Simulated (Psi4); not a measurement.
# C2H6AlN (SMILES CC#[N+][AlH3-]): PBE/6-31G(d) (spherical functions)

What is the energy change on altering one bond length of C2H6AlN at PBE/6-31G* (spherical functions)? The job is set up through a Python script.

The calculation is run with Psi4 1.11.

13 further runs of the same task are left out: 10 that didn't finish, 3 set aside as unsound or not needed.

## (1) Starting point

C2H6AlN: 10 atoms, total charge 0, spin state singlet. SMILES: `CC#[N+][AlH3-]`. Geometry: relaxed at PBE0-D4/def2-TZVP.

Bond lengths: C1–C2 1.442 Å, C2–N3 1.143 Å, N3–Al4 2.024 Å, C1–H5 1.091 Å, C1–H6 1.091 Å, C1–H7 1.091 Å, Al4–H8 1.600 Å, Al4–H9 1.600 Å, Al4–H10 1.600 Å. Some angles: C1–C2–N3 180.0°, C2–N3–Al4 179.8°, C2–C1–H5 109.6°, C2–C1–H6 109.7°, C2–C1–H7 109.6°, N3–Al4–H8 99.2°, N3–Al4–H9 99.2°, N3–Al4–H10 99.2°, H5–C1–H6 109.3°, H5–C1–H7 109.3°.

## (2) Energy and forces at PBE/6-31G(d) (spherical functions)

job.py reads:

```python
import psi4

psi4.set_memory(2200000000)
psi4.set_num_threads(1)
psi4.core.set_output_file('c2h6aln.out', False)

mol = psi4.geometry("""
0 1
C     -0.999500     1.544300    -1.216600
C     -0.344500     0.533500    -0.424400
N      0.175300    -0.267700     0.204000
Al     1.099600    -1.682300     1.317900
H     -1.498900     2.258500    -0.560000
H     -1.738400     1.077100    -1.869700
H     -0.261100     2.069000    -1.825000
H      0.538100    -2.991100     0.588600
H      0.491000    -1.317100     2.752000
H      2.621300    -1.275300     1.036200
symmetry c1
""")

psi4.set_options({
    'reference': 'rks',
    'puream': True,
    'e_convergence': 1e-09,
    'd_convergence': 1e-08,
    'scf_type': 'pk',
    'dft_radial_points': 99,
    'dft_spherical_points': 590,
})

e_tot, wfn = psi4.gradient("pbe/6-31G*", molecule=mol, return_wfn=True)
psi4.oeprop(wfn, "MULLIKEN_CHARGES", "MAYER_INDICES", "DIPOLE", title="PBE")
print('gradient / Eh bohr^-1')
print(e_tot.np.round(6))
print(f'energy = {wfn.energy():.10f} Eh')
```

The run is started by

```sh
python job.py
```

c2h6aln.out:

```text
[...]
  Running in c1 symmetry.
[...]
  Nuclear repulsion =  131.584283528494694
[...]
  Multiplicity = 1
[...]
  Nalpha       = 19
  Nbeta        = 19
[...]
    Number of basis functions: 72
[...]
   @RKS iter   1:  -376.32342203764813   -3.87737e-01   1.06848e-02 ADIIS/DIIS
[...]
   @RKS iter  11:  -376.63776173666224   -7.73070e-12   5.69787e-09 DIIS
[...]
  @RKS Final Energy:  -376.63776173666224
   => Energetics <=
    Nuclear Repulsion Energy =            131.5842835284946943
    One-Electron Energy =                -777.8660669552183435
    Two-Electron Energy =                 307.8913237679452095
    DFT Exchange-Correlation Energy =     -38.2473020778837522
    Empirical Dispersion Energy =           0.0000000000000000
    VV10 Nonlocal Energy =                  0.0000000000000000
    Total Energy =                       -376.6377617366622417
[...]
  -Total Gradient:
     Atom            X                  Y                   Z
    ------   -----------------  -----------------  -----------------
       1       -0.000863703889     0.001399924547    -0.001017533384
       2        0.022378554131    -0.034484024925     0.027043478064
       3       -0.025324175870     0.038983047287    -0.030596435653
       4       -0.000337129426     0.000512005983    -0.000403386604
       5        0.003828023696    -0.005531264627    -0.003644788025
       6        0.005358784394     0.002198662320     0.004912390210
       7       -0.004279032111    -0.004284667547     0.004638510030
       8        0.001485088391     0.003297260909     0.001916612249
       9        0.001598547852    -0.000994189729    -0.003617169337
      10       -0.003843128381    -0.001098901163     0.000770035819
[...]
 Multipole Moments:
 ------------------------------------------------------------------------------------
     Multipole            Electronic (a.u.)      Nuclear  (a.u.)        Total (a.u.)
 ------------------------------------------------------------------------------------
 L = 1.  Multiply by 2.5417464519 to convert [e a0] to [Debye]
 Dipole X            :          0.4983734           -1.9450842           -1.4467107
 Dipole Y            :         -0.7819274            3.0049627            2.2230354
 Dipole Z            :          0.6074495           -2.3539534           -1.7465039
 Magnitude           :                                                    3.1757100
[...]
  Mulliken Charges: (a.u.)
   Center  Symbol    Alpha    Beta     Spin     Total
       1     C     3.28473  3.28473  0.00000 -0.56945
       2     C     2.83106  2.83106  0.00000  0.33788
       3     N     3.63077  3.63077  0.00000 -0.26154
       4    AL     6.45187  6.45187  0.00000  0.09625
       5     H     0.37597  0.37597  0.00000  0.24805
       6     H     0.37600  0.37600  0.00000  0.24800
       7     H     0.37597  0.37597  0.00000  0.24806
       8     H     0.55785  0.55785  0.00000 -0.11571
       9     H     0.55788  0.55788  0.00000 -0.11576
      10     H     0.55790  0.55790  0.00000 -0.11579
[...]
```

The script printed:

```text
gradient / Eh bohr^-1
[[-0.000864  0.0014   -0.001018]
 [ 0.022379 -0.034484  0.027043]
 [-0.025324  0.038983 -0.030596]
 [-0.000337  0.000512 -0.000403]
 [ 0.003828 -0.005531 -0.003645]
 [ 0.005359  0.002199  0.004912]
 [-0.004279 -0.004285  0.004639]
 [ 0.001485  0.003297  0.001917]
 [ 0.001599 -0.000994 -0.003617]
 [-0.003843 -0.001099  0.00077 ]]
energy = -376.6377617367 Eh
```

It took 18 s on 1 thread of Intel Xeon 6975P-C (Granite Rapids), shared host; peak memory 1.2 GiB.

## (3) The distorted shape: a single-point energy at PBE/6-31G(d) (spherical functions)

job.py reads:

```python
import psi4

psi4.set_memory(2200000000)
psi4.set_num_threads(1)
psi4.core.set_output_file('output.dat', False)

geom = psi4.geometry("""
0 1
C     -2.09812701     2.76954481    -2.12655038
C     -0.86035640     0.85940965    -0.62950935
N      0.12192324    -0.65463892     0.55799455
Al     1.86859710    -3.32784550     2.66296048
H     -3.04185624     4.11918721    -0.88575621
H     -3.49444564     1.88666477    -3.36073051
H     -0.49340749     3.90984335    -3.44875018
H      0.80751588    -5.80111905     1.28478322
H      0.71850978    -2.63771752     5.37301672
H      4.74419334    -2.55872697     2.13062463
units bohr
symmetry c1
no_reorient
no_com
""")

options = {'reference': 'rks', 'puream': True, 'e_convergence': 1e-09, 'd_convergence': 1e-08, 'scf_type': 'pk', 'dft_radial_points': 99, 'dft_spherical_points': 590}
psi4.set_options(options)

E, wfn = psi4.energy("pbe/6-31G*", return_wfn=True)
print(f'pbe/6-31G* energy: {E:.10f} Eh')
for k, v in sorted(psi4.core.scalar_variables().items()):
    print(f'{k:45s} {v:18.10f}')
```

The run is started by

```sh
python job.py
```

output.dat:

```text
[...]
  Running in c1 symmetry.
[...]
  Nuclear repulsion =  131.009592835058868
[...]
  Multiplicity = 1
[...]
  Nalpha       = 19
  Nbeta        = 19
[...]
    Number of basis functions: 72
[...]
   @RKS iter   1:  -376.31078556659259   -4.20967e-01   1.06112e-02 ADIIS/DIIS
[...]
   @RKS iter  12:  -376.62751492197123   -3.97904e-13   2.46775e-09 DIIS
[...]
    Orbital Energies [Eh]
    ---------------------
    Doubly Occupied:
       1A    -55.323032     2A    -14.064967     3A    -10.003620
       4A     -9.990361     5A     -3.874658     6A     -2.481433
       7A     -2.474886     8A     -2.474875     9A     -0.897047
      10A     -0.747669    11A     -0.512177    12A     -0.460423
      13A     -0.452663    14A     -0.441995    15A     -0.358419
      16A     -0.354544    17A     -0.297230    18A     -0.216742
      19A     -0.216620
[...]
  @RKS Final Energy:  -376.62751492197123
   => Energetics <=
    Nuclear Repulsion Energy =            131.0095928350588679
    One-Electron Energy =                -776.7707619343261740
    Two-Electron Energy =                 307.3300915810799552
    DFT Exchange-Correlation Energy =     -38.1964374037838326
    Empirical Dispersion Energy =           0.0000000000000000
    VV10 Nonlocal Energy =                  0.0000000000000000
    Total Energy =                       -376.6275149219712262
[...]
 Multipole Moments:
 ------------------------------------------------------------------------------------
     Multipole            Electronic (a.u.)      Nuclear  (a.u.)        Total (a.u.)
 ------------------------------------------------------------------------------------
 L = 1.  Multiply by 2.5417464519 to convert [e a0] to [Debye]
 Dipole X            :         -8.0730038            6.6348342           -1.4381697
 Dipole Y            :         29.3720431          -27.1526054            2.2194377
 Dipole Z            :        -24.8253116           23.0812774           -1.7440342
 Magnitude           :                                                    3.1679474
[...]
```

On the terminal:

```text
pbe/6-31G* energy: -376.6275149220 Eh
CURRENT ENERGY                                   -376.6275149220
CURRENT REFERENCE ENERGY                         -376.6275149220
DD SOLVATION ENERGY                                 0.0000000000
DFT FUNCTIONAL TOTAL ENERGY                      -376.6275149220
DFT TOTAL ENERGY                                 -376.6275149220
DFT VV10 ENERGY                                     0.0000000000
DFT XC ENERGY                                     -38.1964374038
GRID ELECTRONS ALPHA                               19.0000002084
GRID ELECTRONS BETA                                19.0000002084
GRID ELECTRONS TOTAL                               38.0000004168
NUCLEAR REPULSION ENERGY                          131.0095928351
ONE-ELECTRON ENERGY                              -776.7707619343
PCM POLARIZATION ENERGY                             0.0000000000
PE ENERGY                                           0.0000000000
SCF ITERATION ENERGY                             -376.6275149220
SCF ITERATIONS                                     12.0000000000
SCF TOTAL ENERGY                                 -376.6275149220
TWO-ELECTRON ENERGY                               307.3300915811
XC GRID RADIAL POINTS                              99.0000000000
XC GRID SPHERICAL POINTS                          590.0000000000
XC GRID TOTAL POINTS                           556902.0000000000
```

It took 13 s on 1 thread of Intel Xeon 6975P-C (Granite Rapids), shared host; peak memory 1.2 GiB.

## (4) What came out

At PBE/6-31G* (spherical functions):

```
                                                         quantity          value
                                        first shape: total energy  -376.63776 Eh
                                       first shape: dipole moment         8.07 D
                                         first shape: HOMO energy       -5.89 eV
                                         first shape: LUMO energy       -1.61 eV
                                       first shape: HOMO–LUMO gap        4.28 eV
                            first shape: largest force on an atom     2.862 eV/Å
                                    distorted shape: total energy  -376.62751 Eh
                                   distorted shape: dipole moment         8.05 D
                                     distorted shape: HOMO energy       -5.89 eV
                                     distorted shape: LUMO energy       -1.87 eV
                                   distorted shape: HOMO–LUMO gap        4.03 eV
energy change with the C1–H7 bond stretched from 1.091 to 1.255 Å       0.279 eV
```

In words: With the C1–H7 bond stretched from 1.091 to 1.255 Å the energy rises by 0.28 eV (26.9 kJ/mol). The first shape isn't relaxed at this level, so the change isn't measured from a minimum. The largest force (first shape) is 2.86 eV/Å: the shape isn't a stationary point for this species at this level. Mulliken charges (first shape) run from -0.57 on C1 to +0.34 on C2; they depend strongly on the basis.
